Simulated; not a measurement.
# Palladium, diamond: HSE06 at the PBE geometry

Aim: see what exact exchange does to the levels and moments, and what it costs. The cell comes from an earlier PBE relaxation. Exact exchange is dear, so the k-mesh is coarse, and PBE is run on the same mesh for comparison.

Computed with an electronic-structure code (DFT, plane waves (420 eV) with PBE-made PAW files, scalar-relativistic; functionals as named at each step, unless a step says otherwise).

## (1) The starting structure

It takes space group Fd-3m (No. 227, cubic). The conventional cell has a = 5.808 Å, b = 5.808 Å, c = 5.808 Å, α = 90.00°, β = 90.00°, γ = 90.00°. Pd (site symmetry -43m) has 4 Pd at 2.52 Å as nearest neighbours.

Coordinates:

```xyz
2
Lattice="0.0000 2.9042 2.9042 2.9042 0.0000 2.9042 2.9042 2.9042 0.0000" Properties=species:S:1:pos:R:3 pbc="T T T"
Pd    0.7261    0.7261    0.7261
Pd    5.0824    5.0824    5.0824
```

The atoms start with moments of +0.46 ×2 μB.

## (2) PBE on the coarse mesh

The run with PBE.

Input file input.yaml:

```yaml
crystal:
  lattice:
    - [0.0, 2.9042439348, 2.9042439348]
    - [2.9042439348, 0.0, 2.9042439348]
    - [2.9042439348, 2.9042439348, 0.0]
  atoms:
    - { symbol: Pd, position: [0.125, 0.125, 0.125], spin: 0.458 }
    - { symbol: Pd, position: [0.875, 0.875, 0.875], spin: 0.458 }
hamiltonian:
  xc: pbe
  pseudopotentials:
    kind: paw
    paw:
      Pd: "pseudopotentials/Pd.paw"
basis:
  ecutwfc: 420
  fft_grid_basis: typed
kpoints:
  mp_grid: { grid: [5, 5, 5], shift: [0, 0, 0] }
magnetization:
  spin_polarized: true
scf:
  occupations: { method: fermi_dirac, width: 0.1 }
output:
  write_density: true
  write_potential: true
  elf: true
  volumetric_format: npy
```

On the command line:

```bash
dft run input.yaml --threads 4 --pin off --max-ram 8192MiB --backend cpu --events-out ev --progress --plain --runs-dir out
```

What it wrote, shortened:

```text
Warning: RAYON_NUM_THREADS=4 ignored (pool sized by the plan → 4); use --threads N
[...]
Pseudopotentials: kind: paw
Pseudopotential: Pd, paw, valence charge 18, recommended cutoff 420 eV (normal), <dir>
Functional definition: PBE
[...]
Crystal: 2 atoms, lattice volume = 48.992 Å³
Basis set: ecut = 420 eV, 941 PW (Γ)
Bands: 23, of which v1, the nominal top of the filled ones, is band 18 counted from 1 (17 counted from 0)
Symmetry: 48 space group operations
Space group: Fd-3m (ITA 227), of the structure as read, at distance tolerance 3.7e-5 Å
Magnetic group: BNS 227.128 (UNI 1630), of the structure as read, at distance tolerance 3.7e-5 Å
k-points: 10 of 125
[...]
Starting moments: Σ|m| = 0.916 μB on 2 of 2 sites
[...]
SCF iter   1: F=—  HF=-13945.577117 eV  |F-HF|=—  |Δ(HF+E_count)|=         —  Δρ=6.70e-2 (↑6.70e-2 ↓6.24e-2)  dr2=1.01e1  dr2_m=9.10e-3  M=0.831 μB ∫|m|=0.834 μB  β_m=0.30  ethr=3.10e-3  ⟨swp⟩=5.0  Hψ=1875  notcnv=0
[...]
spin-set hold released at iteration 2 (site moments show no strong build): the magnetisation degrees of freedom join the quasi-Newton model from the next iteration; the mixer history was kept
[...]
SCF iter  11: F=-13943.527804 eV  HF=-13943.527804 eV  |F-HF|=6.55e-11  |Δ(HF+E_count)|=   1.70e-9  Δρ=2.10e-7 (↑2.10e-7 ↓1.91e-7)  dr2=1.34e-11  dr2_m=1.32e-11  M=0.500 μB ∫|m|=0.525 μB  ethr=1.30e-10  ⟨swp⟩=2.3  Hψ=928  notcnv=0
[...]
SCF converged after 11 iterations
Magnetization: 0.5004 μB (18.2502 up, 17.7498 down)
Absolute magnetization: 0.5251 μB (∫|ρ↑−ρ↓|, with the PAW one-centre terms)
Spin contamination: 0.0010 ħ² per cell (⟨S²⟩ above its minimum at these occupations)
Per-site moments (μB) at R_I (Å): [(0.24554615421959555, 1.037498973358517), (0.2455461542195957, 1.037498973358517)]
Free energy (F): -13943.527804 eV
[...]
E sigma→0 (E₀):  -13943.450509 eV
Entropy (-TS):   -0.154590 eV (-77.295 meV/atom)
Fermi energy:    10.040878 eV
[...]
--- Band table (eV; the first three rows and the last of 20) ---
  k-point 0 ↑: bands = ["-73.9970", "-73.8803", "-39.8336", "-39.8336", "-39.8336", "-39.5465", "-39.5465", "-39.5465", "5.4956", "6.6443", "6.6443", "6.7575", "6.7575", "6.7575", "8.6008", "8.6008", "8.6008", "9.7403", "9.7403", "21.5012", "21.5012", "21.5012", "21.9439"]
[...]
```

Run time: 0.78 s. Hardware: 4 threads of Arm Neoverse V1, shared host; peak memory 0.27 GiB.

Axes a, b and c in the maps are those of this run's conventional cell (a, b, c = 5.808, 5.808, 5.808 Å).

Density in a lattice plane of the grid's cell (edges 5.81 and 5.81 Å, at 0.125 of the third edge), which holds Pd. It is the smooth density of the valence electrons, not physical close to the nuclei.

Ten even steps from '0' (0.02 e/Å³) to '9' (13.35 e/Å³):
```
000000000000000000000000
000000000000000000000000
000000000000000000000000
000000000000000000000000
000000000000011211000000
000000000000135763100000
000000000000158995200000
000000000000259995200000
000000000000135653100000
000000000000001210000000
000000000000000000000000
000000000000000000000000
000000000000000000000000
000000000000000000000000
011211000000000000000000
135763100000000000000000
158995200000000000000000
259995200000000000000000
135653100000000000000000
001210000000000000000000
```
Columns run along the first of these edges and rows up along the second, over one cell in 24 and 20 even steps from the bottom left corner. Atoms in the plane (fractional): Pd at (0.12, 0.12), Pd at (0.62, 0.62).

Spin density (up less down) in a lattice plane of the grid's cell (edges 5.81 and 5.81 Å, at 0.125 of the third edge), which holds Pd.

Ten even steps from ' ' (0.00 e/Å³) to '@' (0.17 e/Å³):
```
                                                
                                                
                                                
                                                
                          ..::::::..            
                        ..==******==..          
                        ::**%%@@@@**::          
                        ::**@@@@@@**::          
                        ..==******==..          
                          ..::::::..            
                                                
                                                
                                                
                                                
  ..::::::..                                    
..==******==..                                  
::**%%@@@@**::                                  
::**@@@@@@**::                                  
..==******==..                                  
  ..::::::..                                    
```
Columns run along the first of these edges and rows up along the second, over one cell in 24 and 20 even steps from the bottom left corner. Atoms in the plane (fractional): Pd at (0.12, 0.12), Pd at (0.62, 0.62).

## (3) HSE06 on the coarse mesh

The run with HSE06.

Edit input.yaml of step 2 so:

```diff
@@ -9,3 +9,3 @@
 hamiltonian:
-  xc: pbe
+  xc: hse06
   pseudopotentials:
@@ -23,6 +23 @@
   occupations: { method: fermi_dirac, width: 0.1 }
-output:
-  write_density: true
-  write_potential: true
-  elf: true
-  volumetric_format: npy
```

On the command line:

```bash
dft run input.yaml --threads 4 --pin off --max-ram 8192MiB --backend cpu --events-out ev --progress --plain --runs-dir out
```

What it wrote, shortened:

```text
Warning: RAYON_NUM_THREADS=4 ignored (pool sized by the plan → 4); use --threads N
[...]
[... 2 set-up lines as earlier in the session ...]
Functional definition: HSE06
[...]
Crystal: 2 atoms, lattice volume = 48.992 Å³
Basis set: ecut = 420 eV, 941 PW (Γ)
Bands: 23, of which v1, the nominal top of the filled ones, is band 18 counted from 1 (17 counted from 0)
[... 2 set-up lines as earlier in the session ...]
Magnetic group: BNS 227.128 (UNI 1630), of the structure as read, at distance tolerance 3.7e-5 Å
k-points: 10 of 125
[...]
Starting moments: Σ|m| = 0.916 μB on 2 of 2 sites
[...]
hybrid SCF converged: 2 outer / 11 inner (+16 warm-up), last move |dexx| = 4.69e-5 eV, tail = 5.82e-7 eV
Magnetization: 0.9441 μB (18.4721 up, 17.5279 down)
Absolute magnetization: 1.1298 μB (∫|ρ↑−ρ↓|, with the PAW one-centre terms)
Spin contamination: 0.0173 ħ² per cell (⟨S²⟩ above its minimum at these occupations)
Per-site moments (μB) at R_I (Å): [(0.5032346007354875, 1.037498973358517), (0.5032346007354879, 1.037498973358517)]
Free energy (F): -13948.207706 eV
Frozen-core exchange: fock
[...]
E sigma→0 (E₀):  -13948.167656 eV
Entropy (-TS):   -0.080101 eV (-40.050 meV/atom)
Fermi energy:    9.736428 eV
[...]
--- Band table (eV; the first three rows and the last of 20) ---
  k-point 0 ↑: bands = ["-78.9561", "-78.8277", "-43.5160", "-43.5160", "-43.5160", "-43.1826", "-43.1826", "-43.1826", "4.9880", "5.2724", "5.2724", "5.3849", "5.3849", "5.3849", "7.4197", "7.4197", "7.4197", "8.5722", "8.5722", "22.3676"]
[...]
  guard bands above this table: 3 of the run's 23 bands. The solve was not asked for them (output.publish_guard_bands: true or output.eigenvalues: true publishes all)
```

Wall time 9.1 s (4 threads of Arm Neoverse V1, shared host); peak memory 0.76 GiB.

## (4) The functionals compared

| functional | gap on the mesh | Fermi energy (eV) | magnetic state | SCF cycles | exchange loops | CPU time |
| --- | --- | --- | --- | --- | --- | --- |
| PBE | none (levels filled in part) | 10.041 | ferromagnetic, up to 0.25 μB per atom | 11 | - | 2.2 s |
| HSE06 | none (levels filled in part) | 9.736 | ferromagnetic, up to 0.50 μB per atom | 27 | 2 | 31 s |

## (5) Summary of results

| quantity | value |
| --- | --- |
| PBE: gap | none (levels filled in part) |
| PBE: magnetic state | ferromagnetic, up to 0.25 μB per atom |
| HSE06: gap | none (levels filled in part) |
| HSE06: magnetic state | ferromagnetic, up to 0.50 μB per atom |
| HSE06: SCF cycles, exchange loops | 27, 2 |
| HSE06: CPU time over that of PBE | 14 |

In words: Neither PBE nor HSE06 shows a clean gap on this mesh. Moments change from 0.25 μB to 0.50 μB at most; exact exchange favours larger moments in itinerant magnets. HSE06 cost 14 times the CPU time of PBE. The exchange operator of HSE06 was renewed in 2 outer loops. Absolute energies differ from functional to functional, by eV per atom at times, and say nothing by themselves.
